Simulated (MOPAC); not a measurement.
# PM7 run of Si2H5O2 (SMILES O[SiH](O)[SiH2]), part 2 of 2

MOPAC 23.2.5. Earlier steps stand in the parts before.

### 3 The singlet cation: a single-point energy at PM7

job.mop reads:

```
PM7 1SCF DISP CHARGE=1 AUX(PRECISION=9) THREADS=1
energy of H5O2Si2

O      0.939236 +1     1.269832 +1    -0.765310 +1
Si     0.556437 +1     0.057140 +1     0.206325 +1
O      1.027090 +1    -1.358387 +1    -0.377688 +1
Si    -1.579214 +1    -0.168486 +1     0.617722 +1
H      0.652315 +1     1.434962 +1    -1.665500 +1
H      1.300526 +1     0.400300 +1     1.427567 +1
H      1.922630 +1    -1.663571 +1    -0.539190 +1
H     -2.567540 +1    -0.090764 +1    -0.434631 +1
H     -2.073126 +1    -0.411463 +1     1.954848 +1
```

The run is started by

```console
$ mopac job.mop
```

job.out:

```text
MOPAC v23.2.5
PM7 CALCULATION RESULTS

 *  PM7        - The PM7 Hamiltonian to be used
 *
 *
 *
 *                 CHARGE ON SYSTEM = +1
 *
 *
 *
 *  1SCF       - DO 1 SCF AND THEN STOP
 *  THREADS=1  - MULTI-THREADING NOT USED
 *  AUX        - OUTPUT AUXILIARY INFORMATION
 *  DISP       - PRINT DISPERSION AND HYDROGEN BOND ENERGIES
PM7 1SCF DISP CHARGE=1 AUX(PRECISION=9) THREADS=1
 energy of H5O2Si2

   ATOM   CHEMICAL          X               Y               Z
  NUMBER   SYMBOL      (ANGSTROMS)     (ANGSTROMS)     (ANGSTROMS)

     1       O          0.93923600  *   1.26983200  *  -0.76531000  *
     2      Si          0.55643700  *   0.05714000  *   0.20632500  *
     3       O          1.02709000  *  -1.35838700  *  -0.37768800  *
     4      Si         -1.57921400  *  -0.16848600  *   0.61772200  *
     5       H          0.65231500  *   1.43496200  *  -1.66550000  *
     6       H          1.30052600  *   0.40030000  *   1.42756700  *
     7       H          1.92263000  *  -1.66357100  *  -0.53919000  *
     8       H         -2.56754000  *  -0.09076400  *  -0.43463100  *
     9       H         -2.07312600  *  -0.41146300  *   1.95484800  *

          CARTESIAN COORDINATES

    NO.       ATOM           X           Y           Z

     1         O          0.9392      1.2698     -0.7653
     2        Si          0.5564      0.0571      0.2063
     3         O          1.0271     -1.3584     -0.3777
     4        Si         -1.5792     -0.1685      0.6177
     5         H          0.6523      1.4350     -1.6655
     6         H          1.3005      0.4003      1.4276
     7         H          1.9226     -1.6636     -0.5392
     8         H         -2.5675     -0.0908     -0.4346
     9         H         -2.0731     -0.4115      1.9548

           Empirical Formula: H5 O2 Si2  =     9 atoms

      MOLECULAR POINT GROUP   :   C1

      RHF CALCULATION, NO. OF DOUBLY OCCUPIED LEVELS = 12

 -------------------------------------------------------------------------------
 PM7 1SCF DISP CHARGE=1 AUX(PRECISION=9) THREADS=1
 energy of H5O2Si2

     1SCF WAS SPECIFIED, SO BFGS WAS NOT USED
     SCF FIELD WAS ACHIEVED

                              PM7 CALCULATION

          FINAL HEAT OF FORMATION =         60.95114 KCAL/MOL =     255.01956 KJ/MOL

          TOTAL ENERGY            =     -19703.00294 KCAL/MOL = ELECTRONIC ENERGY + CORE-CORE REPULSION
          ENERGY OF ATOMS         =      19764.08275 KCAL/MOL
                              SUM =         61.07981 KCAL/MOL
          DISPERSION ENERGY       =         -0.24285 KCAL/MOL
          MM CORR. FOR Si-O-H     =          0.11418 KCAL/MOL
                              SUM =         60.95114 KCAL/MOL = FINAL HEAT OF FORMATION

          TOTAL ENERGY            =       -854.40307 EV
          ELECTRONIC ENERGY       =      -2277.41518 EV
          CORE-CORE REPULSION     =       1423.01210 EV
          COSMO AREA              =        126.89 SQUARE ANGSTROMS
          COSMO VOLUME            =        119.50 CUBIC ANGSTROMS

          IONIZATION POTENTIAL    =         16.186161 EV
          HOMO LUMO ENERGIES (EV) =        -16.186 -7.632
          NO. OF FILLED LEVELS    =         12
          MOLECULAR WEIGHT        =         93.2093         POINT GROUP:  C1

          MOLECULAR DIMENSIONS (Angstroms)

            Atom       Atom       Distance
            H     9    H     5     4.89328
            H     8    H     7     4.32514
            H     6    H     7     2.55320

          SCF CALCULATIONS        =          1

          WALL-CLOCK TIME         =      0.016 SECONDS
          COMPUTATION TIME        =      0.015 SECONDS

   ATOM   CHEMICAL          X               Y               Z
  NUMBER   SYMBOL      (ANGSTROMS)     (ANGSTROMS)     (ANGSTROMS)

     1       O          0.93923600  *   1.26983200  *  -0.76531000  *
     2      Si          0.55643700  *   0.05714000  *   0.20632500  *
     3       O          1.02709000  *  -1.35838700  *  -0.37768800  *
     4      Si         -1.57921400  *  -0.16848600  *   0.61772200  *
     5       H          0.65231500  *   1.43496200  *  -1.66550000  *
     6       H          1.30052600  *   0.40030000  *   1.42756700  *
     7       H          1.92263000  *  -1.66357100  *  -0.53919000  *
     8       H         -2.56754000  *  -0.09076400  *  -0.43463100  *
     9       H         -2.07312600  *  -0.41146300  *   1.95484800  *

                             CARTESIAN COORDINATES

   1    O        0.939236000     1.269832000    -0.765310000
   2   Si        0.556437000     0.057140000     0.206325000
   3    O        1.027090000    -1.358387000    -0.377688000
   4   Si       -1.579214000    -0.168486000     0.617722000
   5    H        0.652315000     1.434962000    -1.665500000
   6    H        1.300526000     0.400300000     1.427567000
   7    H        1.922630000    -1.663571000    -0.539190000
   8    H       -2.567540000    -0.090764000    -0.434631000
   9    H       -2.073126000    -0.411463000     1.954848000

           Empirical Formula: H5 O2 Si2  =     9 atoms

      MOLECULAR POINT GROUP   :   C1

                  EIGENVALUES
 -34.54246 -34.20239 -26.04792 -22.81179 -22.44689 -19.94896 -19.45146 -19.02840
 -18.85679 -17.10014 -16.63646 -16.18616  -7.63173  -4.99675  -4.12507  -3.77338
  -3.06879  -1.33220   0.30714   1.58595   2.89314  14.03855  14.17943  14.44505
  14.70989  15.04892  18.05783  18.82671  19.21311  20.06375  20.68731

              NET ATOMIC CHARGES AND DIPOLE CONTRIBUTIONS

  ATOM NO.   TYPE          CHARGE      No. of ELECS.   s-Pop       p-Pop       d-Pop
    1          O          -0.613618        6.6136     1.70051     4.91311
    2         Si           0.500048        3.5000     0.81429     2.37391     0.31175
    3          O          -0.675239        6.6752     1.69278     4.98246
    4         Si           0.546438        3.4536     1.10205     2.28645     0.06506
    5          H           0.398081        0.6019     0.60192
    6          H           0.153194        0.8468     0.84681
    7          H           0.428796        0.5712     0.57120
    8          H           0.130545        0.8695     0.86946
    9          H           0.131755        0.8682     0.86824
 DIPOLE           X         Y         Z       TOTAL
 POINT-CHG.    -5.767    -0.096     3.029     6.514
 HYBRID         0.167    -0.344    -1.415     1.466
 SUM           -5.600    -0.440     1.613     5.844

          ATOMIC ORBITAL ELECTRON POPULATIONS

     Atom    s        px        py        pz      x^2-y^2     xz        z^2       yz        xy
    1  O   1.70051   1.77441   1.69254   1.44616
    2 Si   0.81429   0.89505   0.58414   0.89472   0.08398   0.03774   0.05471   0.08040   0.05492
    3  O   1.69278   1.52484   1.63026   1.82736
    4 Si   1.10205   1.16286   0.04083   1.08277   0.01166   0.02733   0.01724   0.00264   0.00619
    5  H   0.60192
    6  H   0.84681
    7  H   0.57120
    8  H   0.86946
    9  H   0.86824

 *                    *
 * JOB ENDED NORMALLY *
 *                    *

 TOTAL JOB TIME:             0.02 SECONDS

 == MOPAC DONE ==
```

Run time: 0.04 s. Hardware: 1 thread of Arm Neoverse N1, shared host.

### 4 Outcome

What follows sums up all 2 parts.

At PM7:

| quantity | value |
| --- | --- |
| run 2, PM7: heat of formation | -133.8 kcal/mol |
| run 2, PM7: lowest harmonic wavenumber | 140 cm⁻¹ |
| run 2, PM7: highest harmonic wavenumber | 2752 cm⁻¹ |
| run 2, PM7: zero-point energy | 127.2 kJ/mol |
| singlet cation: total energy | -31.39873 Eh |
| singlet cation: HOMO energy | -16.19 eV |
| singlet cation: LUMO energy | -7.63 eV |
| singlet cation: HOMO–LUMO gap | 8.55 eV |
| singlet cation: dispersion energy | -1.02 kJ/mol |
| singlet cation: heat of formation | 61.0 kcal/mol |
| vertical ionisation energy (to the singlet cation) | 8.445 eV |

**Reading.** The vertical ionisation energy comes to 8.45 eV (195 kcal/mol). Only the singlet of the ionised species was computed; a triplet could lie lower. All 21 modes (run 2, PM7) are real, so the shape is a minimum at this level.
